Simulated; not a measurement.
# CaMg2O3: a trial structure relaxed, part 2 of 4

Where does this trial cell of CaMg2O3 go when cell and atoms are let free?

DFT PBE, scalar-relativistic, plane waves, PAW. Earlier steps stand in the parts before.

### 3 A loose first relaxation

File input.yaml:

```yaml
crystal:
  lattice:
    - [2.27942837, -4.90064293, 0.0]
    - [2.27942837, 4.90064293, 0.0]
    - [0.0, 0.0, 3.57746887]
  atoms:
    - { symbol: Ca, position: [0.0, 0.0, 0.0] }
    - { symbol: Mg, position: [0.6595, 0.3405, 0.5] }
    - { symbol: Mg, position: [0.3405, 0.6595, 0.5] }
    - { symbol: O, position: [0.5, 0.5, 0.0] }
    - { symbol: O, position: [0.85689999, 0.14310001, 0.5] }
    - { symbol: O, position: [0.14310001, 0.85689999, 0.5] }
basis:
  ecutwfc: 420
kpoints:
  mp_grid: { grid: [4, 4, 6] }
hamiltonian:
  xc: pbe
scf:
  occupations: { method: gaussian, width: 0.1 }
  lower_state_search: "off"
output:
  forces: true
  stress: true
  eigenvalues: true
relax:
  adjacent_minimum: "off"
  f_tol: 0.04
  max_steps: 70
  cell: { stress_tol: 0.4 }
```

Run with:

```sh
> dft run input.yaml --threads 1 --pin off --max-ram 2560MiB --backend cpu --events-out ev --progress --plain --runs-dir out
```

The log of the run:

```text
Warning: RAYON_NUM_THREADS=1 ignored (pool sized by the plan → 1); use --threads N
Engine: dft, aarch64-unknown-linux-gnu
Pseudopotentials: kind: paw
Pseudopotential: Ca, paw, valence charge 10, recommended cutoff 420 eV (normal), Ca.paw
Pseudopotential: Mg, paw, valence charge 10, recommended cutoff 420 eV (normal), Mg.paw
Pseudopotential: O, paw, valence charge 6, recommended cutoff 420 eV (normal), O.paw
Functional definition: PBE
  parameter kappa = 0.804
  parameter beta = 0.06672455060314922
  exchange = pbe_x(kappa = kappa, mu = beta*pi^2/3)
  correlation = pbe_c(beta = beta)
Crystal: 6 atoms, lattice volume = 79.925 Å³
Basis set: ecut = 420 eV, 1553 PW (Γ), exchange–correlation on 80×80×48 points (8 copies of the dense FFT grid, shifted against one another)
Bands: 30, of which v1, the nominal top of the filled ones, is band 24 counted from 1 (23 counted from 0)
Symmetry: 8 space group operations
Space group: Cmmm (ITA 65), of the structure as read, at distance tolerance 4.3e-5 Å
k-points: 28 of 96
Non-local potential: Ca, projectors of the file, l = 0: 3, l = 1: 2, l = 2: 2
Non-local potential: Mg, projectors of the file, l = 0: 3, l = 1: 2, l = 2: 1
Non-local potential: O, projectors of the file, l = 0: 2, l = 1: 2, l = 2: 1
PAW form: soft (Blöchl's): semilocal exchange-correlation on the pseudo side does not see the compensation charge
PAW one-centre angular grid: Ca, 110 points (default); XC on 64 Gauss nodes
PAW one-centre angular grid: Mg, 110 points (default); XC on 64 Gauss nodes
PAW one-centre angular grid: O, 110 points (default); XC on 64 Gauss nodes
Initial density: superposition of atomic densities (neutral atoms: chi_scale 0, normalization atom), corrected by the library's trained network
Initial wavefunctions: pseudopotential atomic-orbital guess
Functional: x = pbe(κ = 0.804, μ = 0.2195149727645171), c = pbe(β = 0.06672455060314922)
SCF iter   1: F=—  HF=-7374.266156 eV  |F-HF|=—  |Δ(HF+E_count)|=         —  Δρ=1.45e-3  dr2=1.52e-3  ethr=1.77e-3  ⟨swp⟩=8.2  Hψ=4286  notcnv=0  defer=2
preconditioner: auto → Resta (q_TF=auto, 2.506 Å⁻¹)  ε∞=3.4  [insulator: Δε(μ)=2.244 eV  Ē_g=14.698 eV  σ=0.100 eV  W_gap=1.00  n_scr=24 (ndim 8)  ℏωp=22.7 eV  f_vac=0.047  D(μ)=0.00/eV (n_scr^D=0)  ε∞_Penn≈3.4]
SCF iter   2: F=—  HF=-7374.266150 eV  |F-HF|=—  |Δ(HF+E_count)|=   6.17e-6  Δρ=7.80e-4  dr2=5.43e-4  ethr=3.18e-6  ⟨swp⟩=2.6  Hψ=1554  notcnv=0  defer=2
SCF iter   3: F=—  HF=-7374.266345 eV  |F-HF|=—  |Δ(HF+E_count)|=   1.95e-4  Δρ=6.45e-4  dr2=3.12e-4  ethr=1.13e-6  ⟨swp⟩=2.0  Hψ=1199  notcnv=0  defer=2
SCF iter   4: F=—  HF=-7374.266300 eV  |F-HF|=—  |Δ(HF+E_count)|=   4.48e-5  Δρ=1.31e-4  dr2=1.39e-5  ethr=6.51e-7  ⟨swp⟩=2.0  Hψ=1088  notcnv=0  defer=2
SCF iter   5: F=—  HF=-7374.266330 eV  |F-HF|=—  |Δ(HF+E_count)|=   3.02e-5  Δρ=8.09e-5  dr2=4.33e-6  ethr=2.90e-8  ⟨swp⟩=2.0  Hψ=1472  notcnv=0  defer=2
SCF iter   6: F=—  HF=-7374.266329 eV  |F-HF|=—  |Δ(HF+E_count)|=   1.22e-6  Δρ=2.44e-5  dr2=4.43e-7  ethr=9.02e-9  ⟨swp⟩=2.0  Hψ=1122  notcnv=0  defer=2
SCF iter   7: F=-7374.266329 eV  HF=-7374.266329 eV  |F-HF|=1.71e-8  |Δ(HF+E_count)|=   3.52e-8  Δρ=8.40e-6  dr2=4.75e-8  ethr=2.08e-10  ⟨swp⟩=8.5  Hψ=3503  notcnv=0
SCF 1 converged in 7 iterations: F = -7374.266329 eV  dr2 = 4.75e-8
relax step   1: F+E_penalty+E_count = -7374.26632909 eV  Δ(F+E_penalty+E_count) = +0.000e0 eV  max|allowed force component| = 1.481e0 eV/Å  Δτ_max = 0.0000 Å  P = -2.468 GPa  Ω = 79.925 Å³  (7 SCF iters, dr2 threshold 1.00e-7 eV, accepted)
Crystal: 6 atoms, lattice volume = 77.382 Å³
Basis set: ecut = 420 eV, 1513 PW (Γ), exchange–correlation on 80×80×48 points (8 copies of the dense FFT grid, shifted against one another)
Initial density: handed on by an earlier stage of this run
Initial wavefunctions: those handed on with the density
iter 1 solved again at ethr=2.91e-4 eV; its pass at ethr=3.10e-3 eV (dr2=1.40e-1 eV) is discarded
SCF iter   1: F=—  HF=-7374.590908 eV  |F-HF|=—  |Δ(HF+E_count)|=         —  Δρ=2.08e-2  dr2=1.40e-1  ethr=2.91e-4  ⟨swp⟩=1.0  Hψ=4639  notcnv=0
preconditioner: auto → Resta (q_TF=auto, 2.520 Å⁻¹)  ε∞=3.4  [insulator: Δε(μ)=2.176 eV  Ē_g=14.796 eV  σ=0.100 eV  W_gap=1.00  n_scr=26 (ndim 8)  ℏωp=23.1 eV  f_vac=0.039  D(μ)=0.00/eV (n_scr^D=0)  ε∞_Penn≈3.4]
SCF iter   2: F=—  HF=-7374.579850 eV  |F-HF|=—  |Δ(HF+E_count)|=   1.11e-2  Δρ=1.01e-2  dr2=3.43e-2  ethr=2.91e-4  ⟨swp⟩=2.0  Hψ=1165  notcnv=0
SCF iter   3: F=—  HF=-7374.584726 eV  |F-HF|=—  |Δ(HF+E_count)|=   4.88e-3  Δρ=4.67e-3  dr2=1.15e-2  ethr=7.15e-5  ⟨swp⟩=2.2  Hψ=1397  notcnv=0  defer=3
SCF iter   4: F=—  HF=-7374.583908 eV  |F-HF|=—  |Δ(HF+E_count)|=   8.18e-4  Δρ=8.42e-4  dr2=5.44e-4  ethr=2.40e-5  ⟨swp⟩=2.1  Hψ=1224  notcnv=0  defer=3
SCF iter   5: F=—  HF=-7374.584007 eV  |F-HF|=—  |Δ(HF+E_count)|=   9.91e-5  Δρ=4.27e-4  dr2=1.20e-4  ethr=1.13e-6  ⟨swp⟩=2.0  Hψ=1088  notcnv=0  defer=3
SCF iter   6: F=—  HF=-7374.584001 eV  |F-HF|=—  |Δ(HF+E_count)|=   5.94e-6  Δρ=1.24e-4  dr2=8.20e-6  ethr=2.50e-7  ⟨swp⟩=2.0  Hψ=1118  notcnv=0  defer=3
SCF iter   7: F=-7374.584009 eV  HF=-7374.584009 eV  |F-HF|=4.22e-7  |Δ(HF+E_count)|=   7.71e-6  Δρ=2.29e-5  dr2=3.47e-7  ethr=1.25e-9  ⟨swp⟩=7.5  Hψ=4188  notcnv=0
SCF 2 converged in 7 iterations: F = -7374.584009 eV  dr2 = 3.47e-7
relax step   2: F+E_penalty+E_count = -7374.58400928 eV  Δ(F+E_penalty+E_count) = -3.177e-1 eV  max|allowed force component| = 1.029e0 eV/Å  Δτ_max = 0.1883 Å  P = -2.263 GPa  Ω = 77.382 Å³  energy of the carried Pulay correction = +7.288e-3 eV  (7 SCF iters, dr2 threshold 6.00e-7 eV, accepted)
Crystal: 6 atoms, lattice volume = 77.008 Å³
Basis set: ecut = 420 eV, 1521 PW (Γ), exchange–correlation on 80×80×48 points (8 copies of the dense FFT grid, shifted against one another)
iter 1 solved again at ethr=3.28e-5 eV; its pass at ethr=3.10e-3 eV (dr2=1.58e-2 eV) is discarded
SCF iter   1: F=—  HF=-7374.676140 eV  |F-HF|=—  |Δ(HF+E_count)|=         —  Δρ=6.71e-3  dr2=1.59e-2  ethr=3.28e-5  ⟨swp⟩=2.1  Hψ=4245  notcnv=0
preconditioner: auto → Resta (q_TF=auto, 2.522 Å⁻¹)  ε∞=3.4  [insulator: Δε(μ)=2.508 eV  Ē_g=14.932 eV  σ=0.100 eV  W_gap=1.00  n_scr=26 (ndim 8)  ℏωp=23.2 eV  f_vac=0.036  D(μ)=0.00/eV (n_scr^D=0)  ε∞_Penn≈3.4]
SCF iter   2: F=—  HF=-7374.674872 eV  |F-HF|=—  |Δ(HF+E_count)|=   1.27e-3  Δρ=3.43e-3  dr2=4.38e-3  ethr=3.28e-5  ⟨swp⟩=2.2  Hψ=1157  notcnv=0
SCF iter   3: F=—  HF=-7374.675166 eV  |F-HF|=—  |Δ(HF+E_count)|=   2.94e-4  Δρ=1.53e-3  dr2=1.47e-3  ethr=9.13e-6  ⟨swp⟩=2.0  Hψ=1174  notcnv=0
SCF iter   4: F=—  HF=-7374.674911 eV  |F-HF|=—  |Δ(HF+E_count)|=   2.55e-4  Δρ=2.68e-4  dr2=5.85e-5  ethr=3.07e-6  ⟨swp⟩=2.0  Hψ=1152  notcnv=0
SCF iter   5: F=—  HF=-7374.674917 eV  |F-HF|=—  |Δ(HF+E_count)|=   6.53e-6  Δρ=1.60e-4  dr2=1.57e-5  ethr=1.22e-7  ⟨swp⟩=2.0  Hψ=1149  notcnv=0
SCF iter   6: F=—  HF=-7374.674916 eV  |F-HF|=—  |Δ(HF+E_count)|=   1.22e-6  Δρ=4.40e-5  dr2=1.33e-6  ethr=3.27e-8  ⟨swp⟩=2.0  Hψ=1137  notcnv=0
SCF iter   7: F=-7374.674917 eV  HF=-7374.674917 eV  |F-HF|=9.09e-8  |Δ(HF+E_count)|=   1.15e-6  Δρ=9.20e-6  dr2=8.22e-8  ethr=1.25e-9  ⟨swp⟩=5.6  Hψ=3534  notcnv=0
SCF 3 converged in 7 iterations: F = -7374.674917 eV  dr2 = 8.22e-8
relax step   3: F+E_penalty+E_count = -7374.67491745 eV  Δ(F+E_penalty+E_count) = -9.091e-2 eV  max|allowed force component| = 1.651e-1 eV/Å  Δτ_max = 0.0630 Å  P = -1.175 GPa  Ω = 77.008 Å³  energy of the carried Pulay correction = +8.379e-3 eV  (7 SCF iters, dr2 threshold 6.00e-7 eV, accepted)
Crystal: 6 atoms, lattice volume = 76.352 Å³
Basis set: ecut = 420 eV, 1493 PW (Γ), exchange–correlation on 80×80×48 points (8 copies of the dense FFT grid, shifted against one another)
iter 1 solved again at ethr=1.58e-6 eV; its pass at ethr=3.10e-3 eV (dr2=7.58e-4 eV) is discarded
SCF iter   1: F=—  HF=-7374.682535 eV  |F-HF|=—  |Δ(HF+E_count)|=         —  Δρ=8.00e-4  dr2=7.53e-4  ethr=1.58e-6  ⟨swp⟩=2.1  Hψ=4118  notcnv=0
preconditioner: auto → Resta (q_TF=auto, 2.525 Å⁻¹)  ε∞=3.4  [insulator: Δε(μ)=2.495 eV  Ē_g=14.960 eV  σ=0.100 eV  W_gap=1.00  n_scr=26 (ndim 8)  ℏωp=23.3 eV  f_vac=0.038  D(μ)=0.00/eV (n_scr^D=0)  ε∞_Penn≈3.4]
SCF iter   2: F=—  HF=-7374.682357 eV  |F-HF|=—  |Δ(HF+E_count)|=   1.78e-4  Δρ=3.83e-4  dr2=1.94e-4  ethr=1.57e-6  ⟨swp⟩=2.3  Hψ=1107  notcnv=0
SCF iter   3: F=—  HF=-7374.682312 eV  |F-HF|=—  |Δ(HF+E_count)|=   4.48e-5  Δρ=2.68e-4  dr2=5.45e-5  ethr=4.04e-7  ⟨swp⟩=2.0  Hψ=1149  notcnv=0
SCF iter   4: F=—  HF=-7374.682305 eV  |F-HF|=—  |Δ(HF+E_count)|=   7.57e-6  Δρ=6.19e-5  dr2=3.50e-6  ethr=1.14e-7  ⟨swp⟩=2.0  Hψ=1119  notcnv=0
SCF iter   5: F=—  HF=-7374.682307 eV  |F-HF|=—  |Δ(HF+E_count)|=   1.74e-6  Δρ=3.45e-5  dr2=6.55e-7  ethr=1.25e-9  ⟨swp⟩=6.2  Hψ=3656  notcnv=0
SCF iter   6: F=-7374.682307 eV  HF=-7374.682307 eV  |F-HF|=2.06e-9  |Δ(HF+E_count)|=   6.05e-8  Δρ=1.20e-5  dr2=1.23e-7  ethr=1.25e-9  ⟨swp⟩=5.0  Hψ=3191  notcnv=0
SCF 4 converged in 6 iterations: F = -7374.682307 eV  dr2 = 1.23e-7
relax step   4: F+E_penalty+E_count = -7374.68230661 eV  Δ(F+E_penalty+E_count) = -7.389e-3 eV  max|allowed force component| = 9.768e-2 eV/Å  Δτ_max = 0.0040 Å  P = -0.345 GPa  Ω = 76.352 Å³  energy of the carried Pulay correction = +1.031e-2 eV  (6 SCF iters, dr2 threshold 6.00e-7 eV, accepted)
Crystal: 6 atoms, lattice volume = 76.303 Å³
Basis set: ecut = 420 eV, 1485 PW (Γ), exchange–correlation on 80×80×48 points (8 copies of the dense FFT grid, shifted against one another)
iter 1 solved again at ethr=2.91e-6 eV; its pass at ethr=3.10e-3 eV (dr2=1.40e-3 eV) is discarded
SCF iter   1: F=—  HF=-7374.683406 eV  |F-HF|=—  |Δ(HF+E_count)|=         —  Δρ=1.41e-3  dr2=1.60e-3  ethr=2.91e-6  ⟨swp⟩=2.2  Hψ=4147  notcnv=0
preconditioner: auto → Resta (q_TF=auto, 2.525 Å⁻¹)  ε∞=3.4  [insulator: Δε(μ)=2.474 eV  Ē_g=14.958 eV  σ=0.100 eV  W_gap=1.00  n_scr=26 (ndim 8)  ℏωp=23.3 eV  f_vac=0.044  D(μ)=0.00/eV (n_scr^D=0)  ε∞_Penn≈3.4]
SCF iter   2: F=—  HF=-7374.683044 eV  |F-HF|=—  |Δ(HF+E_count)|=   3.62e-4  Δρ=6.63e-4  dr2=2.85e-4  ethr=2.91e-6  ⟨swp⟩=2.0  Hψ=1094  notcnv=0
SCF iter   3: F=—  HF=-7374.682954 eV  |F-HF|=—  |Δ(HF+E_count)|=   8.99e-5  Δρ=3.13e-4  dr2=8.20e-5  ethr=5.95e-7  ⟨swp⟩=2.0  Hψ=1143  notcnv=0
SCF iter   4: F=—  HF=-7374.682938 eV  |F-HF|=—  |Δ(HF+E_count)|=   1.66e-5  Δρ=5.76e-5  dr2=1.66e-6  ethr=1.71e-7  ⟨swp⟩=2.0  Hψ=1384  notcnv=0
SCF iter   5: F=—  HF=-7374.682938 eV  |F-HF|=—  |Δ(HF+E_count)|=   3.84e-7  Δρ=3.73e-5  dr2=8.21e-7  ethr=1.25e-9  ⟨swp⟩=6.4  Hψ=3662  notcnv=0
SCF iter   6: F=-7374.682938 eV  HF=-7374.682938 eV  |F-HF|=1.39e-8  |Δ(HF+E_count)|=   1.06e-7  Δρ=5.76e-6  dr2=1.58e-8  ethr=1.25e-9  ⟨swp⟩=5.0  Hψ=3269  notcnv=0
SCF 5 converged in 6 iterations: F = -7374.682938 eV  dr2 = 1.58e-8
relax step   5: F+E_penalty+E_count = -7374.68293790 eV  Δ(F+E_penalty+E_count) = -6.313e-4 eV  max|allowed force component| = 1.027e-1 eV/Å  Δτ_max = 0.0071 Å  P = -0.448 GPa  Ω = 76.303 Å³  energy of the carried Pulay correction = +1.045e-2 eV  (6 SCF iters, dr2 threshold 6.00e-7 eV, accepted)
Crystal: 6 atoms, lattice volume = 76.051 Å³
Basis set: ecut = 420 eV, 1469 PW (Γ), exchange–correlation on 80×80×48 points (8 copies of the dense FFT grid, shifted against one another)
iter 1 solved again at ethr=6.99e-7 eV; its pass at ethr=3.10e-3 eV (dr2=3.35e-4 eV) is discarded
SCF iter   1: F=—  HF=-7374.685116 eV  |F-HF|=—  |Δ(HF+E_count)|=         —  Δρ=6.95e-4  dr2=3.37e-4  ethr=6.99e-7  ⟨swp⟩=2.0  Hψ=4116  notcnv=0
preconditioner: auto → Resta (q_TF=auto, 2.527 Å⁻¹)  ε∞=3.4  [insulator: Δε(μ)=2.520 eV  Ē_g=14.985 eV  σ=0.100 eV  W_gap=1.00  n_scr=26 (ndim 8)  ℏωp=23.3 eV  f_vac=0.040  D(μ)=0.00/eV (n_scr^D=0)  ε∞_Penn≈3.4]
SCF iter   2: F=—  HF=-7374.685016 eV  |F-HF|=—  |Δ(HF+E_count)|=   1.00e-4  Δρ=2.91e-4  dr2=4.65e-5  ethr=6.99e-7  ⟨swp⟩=2.0  Hψ=1155  notcnv=0
SCF iter   3: F=—  HF=-7374.685009 eV  |F-HF|=—  |Δ(HF+E_count)|=   7.78e-6  Δρ=1.42e-4  dr2=1.55e-5  ethr=9.69e-8  ⟨swp⟩=2.0  Hψ=1078  notcnv=0
SCF iter   4: F=—  HF=-7374.685008 eV  |F-HF|=—  |Δ(HF+E_count)|=   4.41e-7  Δρ=3.71e-5  dr2=1.13e-6  ethr=3.24e-8  ⟨swp⟩=2.0  Hψ=1382  notcnv=0
SCF iter   5: F=-7374.685008 eV  HF=-7374.685008 eV  |F-HF|=3.06e-8  |Δ(HF+E_count)|=   2.44e-7  Δρ=2.20e-5  dr2=3.28e-7  ethr=1.25e-9  ⟨swp⟩=5.2  Hψ=3478  notcnv=0
SCF 6 converged in 5 iterations: F = -7374.685008 eV  dr2 = 3.28e-7
relax step   6: F+E_penalty+E_count = -7374.68500835 eV  Δ(F+E_penalty+E_count) = -2.070e-3 eV  max|allowed force component| = 9.032e-3 eV/Å  Δτ_max = 0.0036 Å  P = +0.023 GPa  Ω = 76.051 Å³  energy of the carried Pulay correction = +1.120e-2 eV  (5 SCF iters, dr2 threshold 6.00e-7 eV, accepted)
Initial wavefunctions: pseudopotential atomic-orbital guess (no wavefunctions were taken with the density)
iter 1 solved again at ethr=1.41e-7 eV; its pass at ethr=3.10e-3 eV (dr2=6.78e-5 eV) is discarded
SCF iter   1: F=—  HF=-7374.678784 eV  |F-HF|=—  |Δ(HF+E_count)|=         —  Δρ=3.45e-4  dr2=1.22e-5  ethr=1.41e-7  ⟨swp⟩=3.1  Hψ=6413  notcnv=0
preconditioner: auto → Resta (q_TF=auto, 2.527 Å⁻¹)  ε∞=3.4  [insulator: Δε(μ)=2.513 eV  Ē_g=14.982 eV  σ=0.100 eV  W_gap=1.00  n_scr=26 (ndim 8)  ℏωp=23.3 eV  f_vac=0.041  D(μ)=0.00/eV (n_scr^D=0)  ε∞_Penn≈3.4]
SCF iter   2: F=—  HF=-7374.678824 eV  |F-HF|=—  |Δ(HF+E_count)|=   4.08e-5  Δρ=1.69e-4  dr2=3.61e-6  ethr=2.54e-8  ⟨swp⟩=2.0  Hψ=1176  notcnv=0
SCF iter   3: F=—  HF=-7374.678844 eV  |F-HF|=—  |Δ(HF+E_count)|=   1.92e-5  Δρ=6.64e-5  dr2=4.21e-7  ethr=7.53e-9  ⟨swp⟩=2.0  Hψ=1092  notcnv=0
SCF iter   4: F=—  HF=-7374.678847 eV  |F-HF|=—  |Δ(HF+E_count)|=   3.34e-6  Δρ=2.93e-6  dr2=4.14e-9  ethr=8.78e-10  ⟨swp⟩=2.0  Hψ=1257  notcnv=0
SCF iter   5: F=-7374.678847 eV  HF=-7374.678847 eV  |F-HF|=5.18e-11  |Δ(HF+E_count)|=   8.42e-9  Δρ=9.52e-7  dr2=7.88e-10  ethr=8.00e-12  ⟨swp⟩=5.0  Hψ=3062  notcnv=0
SCF 7 converged in 5 iterations: F = -7374.678847 eV  dr2 = 7.88e-10
relax step   7: F+E_penalty+E_count = -7374.67884698 eV  Δ(F+E_penalty+E_count) = +6.161e-3 eV  max|allowed force component| = 9.548e-3 eV/Å  Δτ_max = 0.0000 Å  P = -0.154 GPa  Ω = 76.051 Å³  stress off target by 2.48e-1 GPa  SCF on the basis re-selected at this cell (its energy is not comparable with the rows above)  (5 SCF iters)
basis re-selected at this cell: Δ(F+E_penalty+E_count) = +6.161e-3 eV, ΔP = -0.177 GPa vs the last step (what re-selecting the basis moved, of the pressure what is left beyond the Pulay correction that the steps carried, after the strain that the cell walked since its last selection, with what the two solves' SCF thresholds leave and, on support functions, any second-order correction that the steps lacked; it is no measure of the basis error at this ecutwfc). This SCF's stress stands 2.48e-1 GPa from its target on what of the cell is left free (relax.cell.stress_tol is 4.00e-1 GPa) and its largest allowed force component is 9.55e-3 eV/Å (relax.f_tol is 4.00e-2 eV/Å): within both
SCF converged after 5 iterations
Free energy (F): -7374.678847 eV
Harris-Foulkes:  -7374.678847 eV  (|F-HF|=5.18e-11)
Internal energy: -7374.678847 eV  (E = F + TS)
E sigma→0 (E₀):  -7374.678847 eV
Fermi energy:    7.706532 eV
--- Per-component energies (eV) ---
  E_band       = -778.512210
  E_kinetic    = 963.502315
  E_local      = -4657.930013  (includes V_loc(G=0)·N_el)
  E_nonlocal   = 397.649260
  E_hartree    = 1640.498119
  E_xc         = -421.794758
  E_vxc        = -535.363795  (∫ρ·V_xc dr)
  E_paw        = -1917.298007  (= ΣΔE_a)
  E_vpaw       = -227.372820  (= ΣTr[D̂ρ^β])
  E_aug_tail   = 0.007330  (compensation charges beyond the density's cutoff)
  E_ewald      = -3379.313092
  E_smearing   = -0.000000  (= −TS)
  E_closure    = -0.000000  (closes the sum)
  Σ components = -7374.678847   (vs F -7374.678847, Δ=0.00e0)
--- Forces (eV/Å), atoms counted from 1 ---
  atom   1  Ca    -0.00000000    -0.00000000     0.00000000
  atom   2  Mg    -0.00000000    -0.00954791    -0.00000000
  atom   3  Mg     0.00000000     0.00954791     0.00000000
  atom   4  O     -0.00000000     0.00000000     0.00000000
  atom   5  O      0.00000000     0.00643703     0.00000000
  atom   6  O     -0.00000000    -0.00643703    -0.00000000
  max |Σ_I F_I| component: 3.47e-18 eV/Å
--- Stress (GPa, compression-positive) ---
       -0.233814      -0.000000       0.000000
       -0.000000       0.020192      -0.000000
        0.000000      -0.000000      -0.247763
  P = ⅓ Tr σ = -0.1538 GPa (-1.538 kbar)
--- Band table (eV; the first three rows and the last of 28) ---
  k-point 0: bands = ["-67.1386", "-67.1348", "-33.9486", "-33.9434", "-33.8795", "-33.8759", "-33.8603", "-33.8455", "-30.4133", "-11.9585", "-11.7390", "-11.4058", "-10.2178", "-9.4448", "-8.3541", "3.6530", "3.6713", "3.8375", "4.4890", "4.6211", "5.6727", "5.9216", "5.9948", "6.1223", "8.9628", "12.0312", "13.7386", "14.2499", "14.7042", "15.2561"]
  k-point 1: bands = ["-67.1385", "-67.1347", "-33.9509", "-33.9453", "-33.8791", "-33.8758", "-33.8601", "-33.8453", "-30.4039", "-11.8650", "-11.7273", "-11.6813", "-10.1256", "-9.2337", "-8.4869", "3.7433", "3.7683", "3.9362", "4.1613", "4.6953", "5.2979", "5.3944", "6.0175", "6.1269", "9.8740", "12.5780", "13.3777", "13.6600", "14.7806", "15.6243"]
  k-point 2: bands = ["-67.1383", "-67.1345", "-33.9553", "-33.9492", "-33.8784", "-33.8754", "-33.8598", "-33.8449", "-30.3850", "-12.0981", "-11.7036", "-11.6530", "-10.0040", "-8.8752", "-8.7776", "3.1707", "3.9739", "4.1507", "4.3242", "4.4552", "4.9059", "5.2534", "5.7356", "6.0762", "11.3884", "12.6431", "12.9251", "13.4569", "15.0183", "15.9989"]
  k-point 27: bands = ["-67.1368", "-67.1358", "-33.9544", "-33.9543", "-33.8770", "-33.8639", "-33.8589", "-33.8579", "-30.3755", "-12.2222", "-11.6922", "-11.5351", "-9.9504", "-9.4001", "-8.2848", "2.6828", "3.4955", "3.9137", "4.5999", "5.0828", "5.4037", "5.4695", "5.6244", "5.6698", "12.2556", "13.1410", "13.2977", "13.3968", "13.9470", "14.9014"]
--- Relaxed structure (6 steps of the walk, 6 accepted, 1 SCFs on fresh bases) ---
  F+E_penalty+E_count = -7374.67884698 eV   max|allowed force component| = 9.548e-3 eV/Å   (the final SCF, on the basis selected at the relaxed cell)
  cell:  # Å, volume = 76.0508 Å³
    - [2.2312401817093006, -4.986259844490174, 8.320698223818733e-18]
    - [2.2312401817093006, 4.986259844490174, 8.320698223818718e-18]
    - [1.305899288792996e-17, -5.9581898399699395e-33, 3.417848343217427]
  atoms:
    - { symbol: Ca, position: [9.17188682753368e-34, 9.18416793260944e-34, -3.420764875854967e-35] }
    - { symbol: Mg, position: [0.6491829320036715, 0.3508170679963284, 0.5] }
    - { symbol: Mg, position: [0.3508170679963284, 0.6491829320036715, 0.5] }
    - { symbol: O, position: [0.49999999999999994, 0.49999999999999994, 0.0] }
    - { symbol: O, position: [0.8444769826984863, 0.1555230173015134, 0.5] }
    - { symbol: O, position: [0.1555230173015134, 0.8444769826984863, 0.5] }
```

Wall time 52 s (1 thread of Arm Neoverse N1, shared host); peak memory 0.36 GiB.

Step by step:

| step | energy from step 1 (eV/cell) | largest force component (eV/Å) | pressure (GPa) | volume (Å³) |
| --- | --- | --- | --- | --- |
| 1 | 0.0000 | 1.4811 | -2.47 | 79.93 |
| 2 | -0.3177 | 1.0288 | -2.26 | 77.38 |
| 3 | -0.4086 | 0.1651 | -1.18 | 77.01 |
| 4 | -0.4160 | 0.0977 | -0.34 | 76.35 |
| 5 | -0.4166 | 0.1027 | -0.45 | 76.30 |
| 6 | -0.4187 | 0.0090 | 0.02 | 76.05 |
| 7 | -0.4125 | 0.0095 | -0.15 | 76.05 |

Step 1 is the start. Step 7 repeats the geometry before it on a plane-wave basis chosen anew for that cell, so its energy need not be comparable with the rows above.

Lengths and angles in the start's conventional setting:

|  | before | after | change |
| --- | --- | --- | --- |
| a (Å) | 4.559 | 4.462 | -2.1 % |
| b (Å) | 9.801 | 9.973 | +1.7 % |
| c (Å) | 3.577 | 3.418 | -4.5 % |
| volume (Å³/atom) | 13.32 | 12.68 | -4.8 % |
| shortest distance (Å) | 1.935 | 1.948 | +0.7 % |
| space group (0.01 Å) | Cmmm | Cmmm | same |

The run keeps the 8 symmetry operations of the start, so it could not have lowered the symmetry.

(Part 2 of 4 ends here.)
